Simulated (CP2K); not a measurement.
# PM6 run of CH6SSi2 (SMILES [SiH3][SiH2]C=S)

What is the vertical electron affinity of CH6SSi2 at PM6? 

Program for the calculation: CP2K 2026.2.

4 further runs of the same task are left out: 1 that didn't finish, 3 set aside as unsound or not needed.

## Step 1: The system as given

The species is CH6SSi2 (10 atoms), meant as a singlet with charge 0. As SMILES, `[SiH3][SiH2]C=S`. The shape is that of a GFN2-xTB optimisation. This is one conformer, not always the lowest.

Bond lengths: Si1–Si2 2.321 Å, Si2–C3 1.886 Å, C3–S4 1.623 Å, Si1–H5 1.463 Å, Si1–H6 1.465 Å, Si1–H7 1.464 Å, Si2–H8 1.463 Å, Si2–H9 1.469 Å, C3–H10 1.088 Å. Some angles: Si1–Si2–C3 107.6°, Si2–C3–S4 123.7°, Si1–Si2–H8 114.6°, Si1–Si2–H9 114.5°, C3–Si2–H8 106.6°, C3–Si2–H9 104.8°, Si2–Si1–H5 112.2°, Si2–Si1–H6 111.9°, Si2–Si1–H7 109.8°, Si2–C3–H10 119.4°.

## Step 2: Energy and forces at PM6

The input, run.inp:

```
&GLOBAL
  PROJECT run
  RUN_TYPE ENERGY_FORCE
  PRINT_LEVEL MEDIUM
&END GLOBAL

&FORCE_EVAL
  METHOD Quickstep
  &DFT
    # Quickstep
    &QS
      METHOD PM6
      EPS_DEFAULT 1.0E-10
      &SE
        &COULOMB
          CUTOFF [angstrom] 50
          RC_RANGE [angstrom] 0
        &END COULOMB
        &EXCHANGE
          CUTOFF [angstrom] 50
          RC_RANGE [angstrom] 0
        &END EXCHANGE
      &END SE
    &END QS
    &POISSON
      PERIODIC NONE
      POISSON_SOLVER ANALYTIC
    &END POISSON
    &SCF
      SCF_GUESS ATOMIC
      EPS_SCF 1.0E-06
      MAX_SCF 150
      &DIAGONALIZATION
        ALGORITHM STANDARD
      &END DIAGONALIZATION
      &MIXING
        METHOD DIRECT_P_MIXING
        ALPHA 0.4
      &END MIXING
    &END SCF
    &PRINT
      &MOMENTS
        PERIODIC F
        REFERENCE COM
        MAX_MOMENT 1
      &END MOMENTS
      &MO ON
        ENERGIES T
        OCCUPATION_NUMBERS T
        NDIGITS 6
        &EACH
          QS_SCF 0
        &END EACH
        ADD_LAST NUMERIC
      &END MO
      &HIRSHFELD OFF
      &END HIRSHFELD
    &END PRINT
  &END DFT
  &SUBSYS
    &CELL
      ABC 17.5 16 16.4
      PERIODIC NONE
    &END CELL
    &COORD
      Si    -1.266160     0.574530    -0.906590
      Si    -0.094710    -0.561900     0.744180
      C      1.730160    -0.126780     0.551570
      S      2.771730    -0.988040    -0.347230
      H     -0.882530     0.144230    -2.251390
      H     -1.050190     2.021670    -0.831130
      H     -2.702040     0.335160    -0.748850
      H     -0.187440    -2.020220     0.664220
      H     -0.432170    -0.161520     2.117060
      H      2.113360     0.782870     1.008150
    &END COORD
    &TOPOLOGY
      &CENTER_COORDINATES
      &END CENTER_COORDINATES
    &END TOPOLOGY
  &END SUBSYS
  # extra output
  &PRINT
    &FORCES ON
    &END FORCES
  &END PRINT
&END FORCE_EVAL
```

Run with:

```bash
$ OMP_NUM_THREADS=1 cp2k.psmp -i run.inp -o run.out
```

What it wrote:

```text
CP2K| version string:                                       CP2K version 2026.2
 CP2K| Input file name                                                   run.inp

 GLOBAL| Basis set file name                                           BASIS_SET
 GLOBAL| Potential file name                                           POTENTIAL
 GLOBAL| Coordinate file name                                      __STD_INPUT__
 GLOBAL| Method name                                                        CP2K
 GLOBAL| Project name                                                        run
 GLOBAL| Run type                                                   ENERGY_FORCE
 GLOBAL| FFT library                                                       FFTW3
 GLOBAL| Diagonalization library                                       ScaLAPACK
 GLOBAL| Global print level                                               MEDIUM
 GLOBAL| Total number of message passing processes                             1
 GLOBAL| Number of threads for this process                                    1
 GLOBAL| CPU model name                                                  UNKNOWN

 CELL| Volume [angstrom^3]:                                          4592.000000
 CELL| Vector a [angstrom]:      17.500     0.000     0.000   |a| =    17.500000
 CELL| Vector b [angstrom]:       0.000    16.000     0.000   |b| =    16.000000
 CELL| Vector c [angstrom]:       0.000     0.000    16.400   |c| =    16.400000
 CELL| Angle (b,c), alpha [degree]:                                    90.000000
 CELL| Angle (a,c), beta  [degree]:                                    90.000000
 CELL| Angle (a,b), gamma [degree]:                                    90.000000
 CELL| Numerically orthorhombic:                                             YES
 CELL| Periodicity                                                          NONE

 GENERATE|  Preliminary Number of Bonds generated:                             0
 GENERATE|  Achieved consistency in connectivity generation.

                                   2008 - 2015

 SEMIEMPIRICAL|                             Coulomb Integral cutoff/taper values
 SEMIEMPIRICAL| Cutoff [a.u.]                                             94.486
 SEMIEMPIRICAL| Taper  [a.u.]                                             94.486
 SEMIEMPIRICAL| Range  [a.u.]                                              0.000

 SEMIEMPIRICAL|                            Exchange Integral cutoff/taper values
 SEMIEMPIRICAL| Cutoff [a.u.]                                             94.486
 SEMIEMPIRICAL| Taper  [a.u.]                                             94.486
 SEMIEMPIRICAL| Range  [a.u.]                                              0.000

 ATOMIC KIND INFORMATION

  1. Atomic kind: Si                                    Number of atoms:       2

     Orbital Basis Set                                            Silicon_STO-6G

       Number of orbital shell sets:                                           3
       Number of orbital shells:                                               3
       Number of primitive Cartesian functions:                               18
       Number of Cartesian basis functions:                                   10
       Number of spherical basis functions:                                    9
       Norm type:                                                              2

     AE Potential information for                                        Silicon
       Gaussian exponent of the core charge distribution:               1.623245
       Electronic configuration (s p d ...):                       2   2   0   0

  2. Atomic kind: C                                     Number of atoms:       1

     Orbital Basis Set                                             Carbon_STO-6G

       Number of orbital shell sets:                                           2
       Number of orbital shells:                                               2
       Number of primitive Cartesian functions:                               12
       Number of Cartesian basis functions:                                    4
       Number of spherical basis functions:                                    4
       Norm type:                                                              2

     AE Potential information for                                         Carbon
       Gaussian exponent of the core charge distribution:               3.373250
       Electronic configuration (s p d ...):                       2   2   0   0

  3. Atomic kind: S                                     Number of atoms:       1

     Orbital Basis Set                                             Sulfur_STO-6G

       Number of orbital shell sets:                                           3
       Number of orbital shells:                                               3
       Number of primitive Cartesian functions:                               18
       Number of Cartesian basis functions:                                   10
       Number of spherical basis functions:                                    9
       Norm type:                                                              2

     AE Potential information for                                         Sulfur
       Gaussian exponent of the core charge distribution:               1.922338
       Electronic configuration (s p d ...):                       2   4   0   0

  4. Atomic kind: H                                     Number of atoms:       6

     Orbital Basis Set                                           Hydrogen_STO-6G

       Number of orbital shell sets:                                           1
       Number of orbital shells:                                               1
       Number of primitive Cartesian functions:                                6
       Number of Cartesian basis functions:                                    1
       Number of spherical basis functions:                                    1
       Norm type:                                                              2

     AE Potential information for                                       Hydrogen
       Gaussian exponent of the core charge distribution:              12.500000
       Electronic configuration (s p d ...):                       1   0   0   0

 MOLECULE KIND INFORMATION

 All atoms are their own molecule, skipping detailed information

 TOTAL NUMBERS AND MAXIMUM NUMBERS

  Total number of            - Atomic kinds:                                   4
                             - Atoms:                                         10
                             - Shell sets:                                    17
                             - Shells:                                        17
                             - Primitive Cartesian functions:                102
                             - Cartesian basis functions:                     40
                             - Spherical basis functions:                     37

  Maximum angular momentum of the orbital basis functions:                     2

 MODULE QUICKSTEP: ATOMIC COORDINATES IN ANGSTROM

   Atom Kind Element         X             Y             Z       Z(eff)     Mass
      1    1 Si   14      7.448995      8.573805      7.360575   4.0000  28.0855
      2    1 Si   14      8.620445      7.437375      9.011345   4.0000  28.0855
      3    2 C     6     10.445315      7.872495      8.818735   4.0000  12.0107
      4    3 S    16     11.486885      7.011235      7.919935   6.0000  32.0650
      5    4 H     1      7.832625      8.143505      6.015775   1.0000   1.0079
      6    4 H     1      7.664965     10.020945      7.436035   1.0000   1.0079
      7    4 H     1      6.013115      8.334435      7.518315   1.0000   1.0079
      8    4 H     1      8.527715      5.979055      8.931385   1.0000   1.0079
      9    4 H     1      8.282985      7.837755     10.384225   1.0000   1.0079
     10    4 H     1     10.828515      8.782145      9.275315   1.0000   1.0079

 SCF PARAMETERS         Density guess:                                    ATOMIC
                        --------------------------------------------------------
                        max_scf:                                             150
                        max_scf_history:                                       0
                        max_diis:                                              4
                        --------------------------------------------------------
                        eps_scf:                                        1.00E-06
                        eps_scf_history:                                0.00E+00
                        eps_diis:                                       1.00E-01
                        eps_eigval:                                     1.00E-05
                        --------------------------------------------------------
                        level_shift [a.u.]:                             0.000000
                        --------------------------------------------------------
                        Mixing method:                           DIRECT_P_MIXING
                        --------------------------------------------------------
                        No outer SCF

 PW_GRID| Information for grid number                                          1
 PW_GRID| Cutoff [a.u.]                                                      1.0
 PW_GRID| spherical cutoff:                                                   NO
 PW_GRID|   Bounds   1             -7       7                Points:          15
 PW_GRID|   Bounds   2             -7       7                Points:          15
 PW_GRID|   Bounds   3             -7       7                Points:          15
 PW_GRID| Volume element (a.u.^3)   9.182         Volume (a.u.^3)     30988.3524
 PW_GRID| Grid span                                                    FULLSPACE

 POISSON| Solver                                                        ANALYTIC
 POISSON| Periodicity                                                       NONE

 Extrapolation method: initial_guess

 Number of electrons:                                                         24
 Number of occupied orbitals:                                                 12
 Number of molecular orbitals:                                                12

 Number of orbital functions:                                                 37
 Number of independent orbital functions:                                     37

 SCF WAVEFUNCTION OPTIMIZATION

  Step     Update method      Time    Convergence         Total energy    Change
  ------------------------------------------------------------------------------
     1 P_Mix/Diag. 0.40E+00    0.0     0.81396765       -14.0918701944 -1.41E+01
     2 P_Mix/Diag. 0.40E+00    0.0     0.48490194       -15.7453121394 -1.65E+00
     3 P_Mix/Diag. 0.40E+00    0.0     0.28590101       -16.9756532584 -1.23E+00
     4 P_Mix/Diag. 0.40E+00    0.0     0.16801698       -17.8046171708 -8.29E-01
     5 P_Mix/Diag. 0.40E+00    0.0     0.09761449       -18.3372432202 -5.33E-01
     6 DIIS/Diag.  0.46E-02    0.0     0.10887784       -18.6710171765 -3.34E-01
     7 P_Mix/Diag. 0.40E+00    0.0     0.00371107       -19.2027900493 -5.32E-01
     8 DIIS/Diag.  0.47E-03    0.0     0.00473149       -19.2028218374 -3.18E-05
     9 DIIS/Diag.  0.10E-02    0.0     0.00277296       -19.2029223691 -1.01E-04
    10 DIIS/Diag.  0.12E-02    0.0     0.00125170       -19.2028849149  3.75E-05
    11 DIIS/Diag.  0.11E-02    0.0     0.00117832       -19.2028993501 -1.44E-05
    12 DIIS/Diag.  0.12E-02    0.0     0.01334262       -19.2028858851  1.35E-05
    13 DIIS/Diag.  0.20E-03    0.0     0.00121525       -19.2029709171 -8.50E-05
    14 DIIS/Diag.  0.10E-03    0.0     0.00072998       -19.2029720154 -1.10E-06
    15 DIIS/Diag.  0.50E-04    0.0     0.00054025       -19.2029724791 -4.64E-07
    16 DIIS/Diag.  0.22E-04    0.0     0.00016572       -19.2029726397 -1.61E-07
    17 DIIS/Diag.  0.14E-04    0.0     0.00013384       -19.2029726643 -2.46E-08
    18 DIIS/Diag.  0.99E-05    0.0     0.00011439       -19.2029726776 -1.32E-08
    19 DIIS/Diag.  0.66E-05    0.0     0.00012497       -19.2029726854 -7.81E-09
    20 DIIS/Diag.  0.30E-05    0.0     0.00003391       -19.2029726900 -4.61E-09
    21 DIIS/Diag.  0.21E-05    0.0     0.00002239       -19.2029726905 -5.16E-10
    22 DIIS/Diag.  0.15E-05    0.0     0.00001751       -19.2029726907 -2.39E-10
    23 DIIS/Diag.  0.74E-06    0.0     0.00000619       -19.2029726909 -1.23E-10
    24 DIIS/Diag.  0.53E-06    0.0     0.00000349       -19.2029726909 -2.48E-11
    25 DIIS/Diag.  0.44E-06    0.0     0.00000243       -19.2029726909 -8.97E-12
    26 DIIS/Diag.  0.36E-06    0.0     0.00000127       -19.2029726909 -4.84E-12
    27 DIIS/Diag.  0.31E-06    0.0     0.00000205       -19.2029726909 -2.12E-12
    28 DIIS/Diag.  0.23E-06    0.0     0.00000176       -19.2029726909 -2.90E-12
    29 DIIS/Diag.  0.28E-06    0.0     0.00000088       -19.2029726909  1.52E-12

  *** SCF run converged in    29 steps ***

  Core-core repulsion energy [eV]:                           1107.79296028262183
  Core Hamiltonian energy [eV]:                              -773.32309409767117
  Two-electron integral energy [eV]:                        -1714.01865452784568
  Electronic energy [eV]:                                   -1630.33242136159402

  Total energy [eV]:                                         -522.53946107897207

  Atomic reference energy [eV]:                               524.52935803235482
  Heat of formation [kcal/mol]:                                45.88811750973984

 MO| EIGENVALUES AND OCCUPATION NUMBERS
 MO|
 MO|  Index      Eigenvalue [a.u.]        Eigenvalue [eV]             Occupation
 MO|      1              -1.080215             -29.394147               2.000000
 MO|      2              -0.789023             -21.470420               2.000000
 MO|      3              -0.726290             -19.763355               2.000000
 MO|      4              -0.645132             -17.554927               2.000000
 MO|      5              -0.507682             -13.814743               2.000000
 MO|      6              -0.453935             -12.352213               2.000000
 MO|      7              -0.447659             -12.181423               2.000000
 MO|      8              -0.431683             -11.746684               2.000000
 MO|      9              -0.420460             -11.441287               2.000000
 MO|     10              -0.407578             -11.090753               2.000000
 MO|     11              -0.339013              -9.225014               2.000000
 MO|     12              -0.314367              -8.554355               2.000000
 MO| Sum:                                                              24.000000
 MO| E(Fermi):           -0.314367 a.u.         -8.554355 eV

 POPULATION ANALYSIS

  # Atom   Element   Kind        Atomic population                    Net charge
       1      Si        1                 3.890819                      0.109181
       2      Si        1                 3.769236                      0.230764
       3      C         2                 4.363243                     -0.363243
       4      S         3                 6.087914                     -0.087914
       5      H         4                 1.018672                     -0.018672
       6      H         4                 1.022804                     -0.022804
       7      H         4                 1.021183                     -0.021183
       8      H         4                 0.998237                      0.001763
       9      H         4                 1.004534                     -0.004534
      10      H         4                 0.823356                      0.176644
 # Total charge                          24.000000                     -0.000000

 SE_DIPOLE| Dipole type                                             non-periodic
 SE_DIPOLE| Moment [a.u.]           0.56922541      -0.31673360      -0.22650372
 SE_DIPOLE| Moment [Debye]          1.44682654      -0.80505644      -0.57571498
 SE_DIPOLE| Derivative [a.u.]       0.00000000       0.00000000       0.00000000

 ENERGY| Total FORCE_EVAL ( QS ) energy [hartree]            -19.202972690898545

 FORCES| Atomic forces [hartree/bohr]
 FORCES|   Atom     x               y               z               |f|
 FORCES|      1  1.48833286E-02 -1.44764053E-02  2.23223598E-02   3.04855298E-02
 FORCES|      2  3.54207942E-03  1.54525651E-02 -2.02063921E-02   2.56831925E-02
 FORCES|      3  1.61701438E-02 -1.66428774E-02 -2.19704856E-02   3.19556122E-02
 FORCES|      4 -2.00198244E-02  1.17088923E-02  1.50938860E-02   2.76715905E-02
 FORCES|      5  3.50899718E-03 -4.32003173E-03 -1.02850115E-02   1.16943233E-02
 FORCES|      6  2.09072798E-03  1.08955859E-02  1.45758082E-03   1.11897041E-02
 FORCES|      7 -1.15236420E-02 -2.23064746E-03  1.38379086E-03   1.18188405E-02
 FORCES|      8 -3.91589992E-03 -1.00392177E-02 -1.16967904E-03   1.08392026E-02
 FORCES|      9 -4.70216147E-03  2.90576638E-03  7.20836180E-03   9.08373715E-03
 FORCES|     10 -3.37492584E-05  6.74636979E-03  6.16558889E-03   9.13942727E-03
 FORCES| Sum    -1.24900090E-16  1.52655666E-16 -6.93889390E-17
 FORCES| Total atomic force                                       2.09089956E-16

 MEMORY| Estimated peak process memory [MiB]                                 139

 -------------------------------------------------------------------------------
 ----                             MULTIGRID INFO                            ----
 -------------------------------------------------------------------------------
 total grid count     :          2970              cutoff [a.u.]            1.00

 -------------------------------------------------------------------------------
 -                                                                             -
 -                                T I M I N G                                  -
 -                                                                             -
 -------------------------------------------------------------------------------
 SUBROUTINE                       CALLS  ASD         SELF TIME        TOTAL TIME
                                MAXIMUM       AVERAGE  MAXIMUM  AVERAGE  MAXIMUM
 CP2K                                 1  1.0    0.002    0.002    0.044    0.044
 qs_forces                            1  2.0    0.000    0.000    0.038    0.038
 qs_energies                          1  3.0    0.000    0.000    0.035    0.035
 scf_env_do_scf                       1  4.0    0.000    0.000    0.033    0.033
 scf_env_do_scf_inner_loop           29  5.0    0.001    0.001    0.033    0.033
 qs_scf_new_mos                      29  6.0    0.000    0.000    0.021    0.021
 rebuild_ks_matrix                   30  6.9    0.000    0.000    0.011    0.011
 build_se_fock_matrix                30  7.9    0.000    0.000    0.011    0.011
 qs_ks_update_qs_env                 29  6.0    0.000    0.000    0.010    0.010
 calculate_dm_sparse                 29  7.0    0.000    0.000    0.010    0.010
 cp_dbcsr_plus_fm_fm_t               29  8.0    0.000    0.000    0.009    0.009
 dbcsr_multiply_generic              29  9.0    0.001    0.001    0.008    0.008
 build_fock_matrix_coulomb           30  8.9    0.003    0.003    0.007    0.007
 eigensolver_simple                  29  7.0    0.001    0.001    0.005    0.005
 cp_fm_syevd                         29  8.0    0.004    0.004    0.004    0.004
 -------------------------------------------------------------------------------

 -------------------------------------------------------------------------------
```

It took 0.22 s on 1 thread of Arm Neoverse V2, shared host.

(Continued in part 2 of 2.)
